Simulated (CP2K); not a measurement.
# InBr3 (SMILES [Br][In]([Br])[Br]) at GFN1-xTB

Aim: the energy change on altering one bond length of InBr3 at GFN1-xTB, from 2 runs. 

The results are computed with CP2K 2026.2.

**1. The structure to begin with**

InBr3: 4 atoms, total charge 0, spin state singlet. As SMILES, `[Br][In]([Br])[Br]`. The shape comes from GFN2-xTB, which is rough for such elements, and wasn't checked as a minimum.

Bond lengths: Br1–In2 2.492 Å, In2–Br3 2.490 Å, In2–Br4 2.491 Å. Angles: Br1–In2–Br3 120.0°, Br1–In2–Br4 120.0°, Br3–In2–Br4 120.0°.

**2. Energy and forces at GFN1-xTB**

run.inp

```
&GLOBAL
    PROJECT_NAME run
    RUN_TYPE ENERGY_FORCE
    PRINT_LEVEL MEDIUM
&END GLOBAL

&FORCE_EVAL
    METHOD Quickstep
    &DFT
        CHARGE 0
        MULTIPLICITY 1
        &QS
            METHOD XTB
            EPS_DEFAULT 1.0E-10
            &XTB
                GFN_TYPE 1
                CHECK_ATOMIC_CHARGES F
            &END XTB
        &END QS
        ! cluster boundary conditions
        &POISSON
            PERIODIC NONE
            POISSON_SOLVER ANALYTIC
        &END POISSON
        &SCF
            SCF_GUESS ATOMIC
            EPS_SCF 1.0E-06
            MAX_SCF 100
            &DIAGONALIZATION
                ALGORITHM STANDARD
            &END DIAGONALIZATION
            &MIXING
                METHOD BROYDEN_MIXING
                ALPHA 0.2
                NBUFFER 8
            &END MIXING
        &END SCF
        ! extra output
        &PRINT
            &MOMENTS
                PERIODIC F
                REFERENCE COM
                MAX_MOMENT 1
            &END MOMENTS
            &MO ON
                ENERGIES T
                OCCUPATION_NUMBERS T
                NDIGITS 6
                &EACH
                    QS_SCF 0
                &END EACH
                ADD_LAST NUMERIC
            &END MO
            &HIRSHFELD OFF
            &END HIRSHFELD
        &END PRINT
    &END DFT
    ! atoms, cell and kinds
    &SUBSYS
        &CELL
            ABC [angstrom] 10.9 12.2 11
            PERIODIC NONE
        &END CELL
        &COORD
            SCALED T
            Br   0.63289083   0.48834713   0.63628636
            In   0.47897615   0.49609385   0.46902818
            Br   0.36710917   0.32706025   0.40719636
            Br   0.43689174   0.67293975   0.36371364
        &END COORD
    &END SUBSYS
    &PRINT
        &FORCES ON
        &END FORCES
    &END PRINT
&END FORCE_EVAL
```

Started as:

```bash
OMP_NUM_THREADS=1 cp2k.psmp -i run.inp > run.out 2>&1
```

The log of the run:

```text
CP2K| version string:                                       CP2K version 2026.2
[...]
 GLOBAL| Method name                                                        CP2K
[...]
 GLOBAL| Run type                                                   ENERGY_FORCE
[...]
                             - Atoms:                                          4
[...]
                             - Spherical basis functions:                     36
[...]
 Number of electrons:                                                         24
[...]
     1 NoMix/Diag. 0.20E+00    0.0     0.38700065       -13.2785558480 -1.33E+01
[...]
    15 Broy./Diag. 0.20E+00    0.0     0.00000096       -13.3004170392 -6.96E-07
  *** SCF run converged in    15 steps ***
[...]
 TB_DIPOLE| Moment [Debye]         -0.00134860      -0.00234289      -0.00166682
 TB_DIPOLE| Derivative [a.u.]       0.00000000       0.00000000       0.00000000
[...]
 ENERGY| Total FORCE_EVAL ( QS ) energy [hartree]            -13.300416826418015
 FORCES| Atomic forces [hartree/bohr]
 FORCES|   Atom     x               y               z               |f|
 FORCES|      1  8.51390697E-03 -4.77420595E-04  9.33420166E-03   1.26428582E-02
 FORCES|      2  2.29292299E-04  2.90027743E-04  1.54339091E-04   4.00638997E-04
 FORCES|      3 -6.40318243E-03 -1.08309414E-02 -3.57318609E-03   1.30796673E-02
 FORCES|      4 -2.34001684E-03  1.10183343E-02 -5.91535466E-03   1.27228452E-02
 FORCES| Sum    -1.82145965E-17  1.38777878E-17 -1.56125113E-17
 FORCES| Total atomic force                                       2.77148882E-17
[...]
```

Wall time 0.27 s (1 thread of Arm Neoverse V2, shared host).

**3. The distorted shape, same level**

gas.inp

```
&FORCE_EVAL
  METHOD QUICKSTEP
  &DFT
    CHARGE 0
    MULTIPLICITY 1
    &QS
      METHOD XTB
      EPS_DEFAULT 1.0E-10
      &XTB
        GFN_TYPE 1
        CHECK_ATOMIC_CHARGES F
      &END
    &END
    &POISSON
      PERIODIC NONE
      POISSON_SOLVER ANALYTIC
    &END
    # SCF settings
    &SCF
      SCF_GUESS ATOMIC
      EPS_SCF 1.0E-06
      MAX_SCF 100
      &DIAGONALIZATION
        ALGORITHM STANDARD
      &END
      &MIXING
        METHOD BROYDEN_MIXING
        ALPHA 0.2
        NBUFFER 8
      &END
    &END
    &PRINT
      &MOMENTS
        PERIODIC F
        REFERENCE COM
        MAX_MOMENT 1
      &END
      &MO ON
        ENERGIES T
        OCCUPATION_NUMBERS T
        NDIGITS 6
        &EACH
          QS_SCF 0
        &END
        ADD_LAST NUMERIC
      &END
      &HIRSHFELD OFF
      &END
    &END
  &END
  # atoms, cell and kinds
  &SUBSYS
    &CELL
      ABC [angstrom] 11.2 12.2 11.4
      PERIODIC NONE
    &END
    &COORD
      SCALED T
      Br   0.64430960   0.48679787   0.64764241
      In   0.46456094   0.49609385   0.45397689
      Br   0.35569040   0.32706025   0.39431461
      Br   0.42360379   0.67293975   0.35235759
    &END
  &END
  # extra output
  &PRINT
    &FORCES ON
    &END
  &END
&END

&GLOBAL
  PROJECT_NAME gas
  RUN_TYPE ENERGY_FORCE
  PRINT_LEVEL MEDIUM
&END
```

Started as:

```bash
OMP_NUM_THREADS=1 cp2k.psmp -i gas.inp -o gas.out
```

The log of the run:

```text
CP2K| version string:                                       CP2K version 2026.2
[...]
 GLOBAL| Method name                                                        CP2K
[...]
 GLOBAL| Run type                                                   ENERGY_FORCE
[...]
                             - Atoms:                                          4
[...]
                             - Spherical basis functions:                     36
[...]
 Number of electrons:                                                         24
[...]
     1 NoMix/Diag. 0.20E+00    0.0     1.34060513       -13.2095344334 -1.32E+01
[...]
    25 Broy./Diag. 0.20E+00    0.0     0.00000093       -13.2752453151  7.82E-07
  *** SCF run converged in    25 steps ***
[...]
 TB_DIPOLE| Moment [Debye]         -0.80843956       0.04344272      -0.88666299
 TB_DIPOLE| Derivative [a.u.]       0.00000000       0.00000000       0.00000000
[...]
 ENERGY| Total FORCE_EVAL ( QS ) energy [hartree]            -13.275245300721391
 FORCES| Atomic forces [hartree/bohr]
 FORCES|   Atom     x               y               z               |f|
 FORCES|      1 -2.90706748E-02  1.63888754E-03 -3.18827225E-02   4.31775182E-02
 FORCES|      2  4.30544698E-02 -2.11348908E-03  4.71098069E-02   6.38552121E-02
 FORCES|      3 -1.00386326E-02 -1.63091945E-02 -5.80713531E-03   2.00121660E-02
 FORCES|      4 -3.94516234E-03  1.67837960E-02 -9.41994910E-03   1.96467696E-02
 FORCES| Sum    -6.07153217E-18 -3.46944695E-18 -1.56125113E-17
 FORCES| Total atomic force                                       1.71070475E-17
[...]
```

It took 0.26 s on 1 thread of Arm Neoverse V2, shared host.

**4. Outcome**

Level: GFN1-xTB.

```
                                                           quantity         value
                                          first shape: total energy  -13.30042 Eh
             first shape: dipole moment (from atomic charges alone)        0.00 D
                                           first shape: HOMO energy     -11.72 eV
                                     first shape: dispersion energy  -5.30 kJ/mol
                              first shape: largest force on an atom    0.673 eV/Å
                                      distorted shape: total energy  -13.27525 Eh
         distorted shape: dipole moment (from atomic charges alone)        1.20 D
                                       distorted shape: HOMO energy     -11.03 eV
                                 distorted shape: dispersion energy  -5.04 kJ/mol
                          distorted shape: largest force on an atom    3.284 eV/Å
energy change with the Br1–In2 bond stretched from 2.492 to 2.990 Å      0.685 eV
```

What this shows: With the Br1–In2 bond stretched from 2.492 to 2.990 Å the energy rises by 0.68 eV (15.8 kcal/mol). The first shape isn't relaxed at this level, so the change isn't measured from a minimum. The largest force (first shape) is 0.67 eV/Å: the shape isn't a stationary point for this species at this level. The dipole (distorted shape) comes from point charges on the atoms alone, without atomic dipoles, so it is partial.
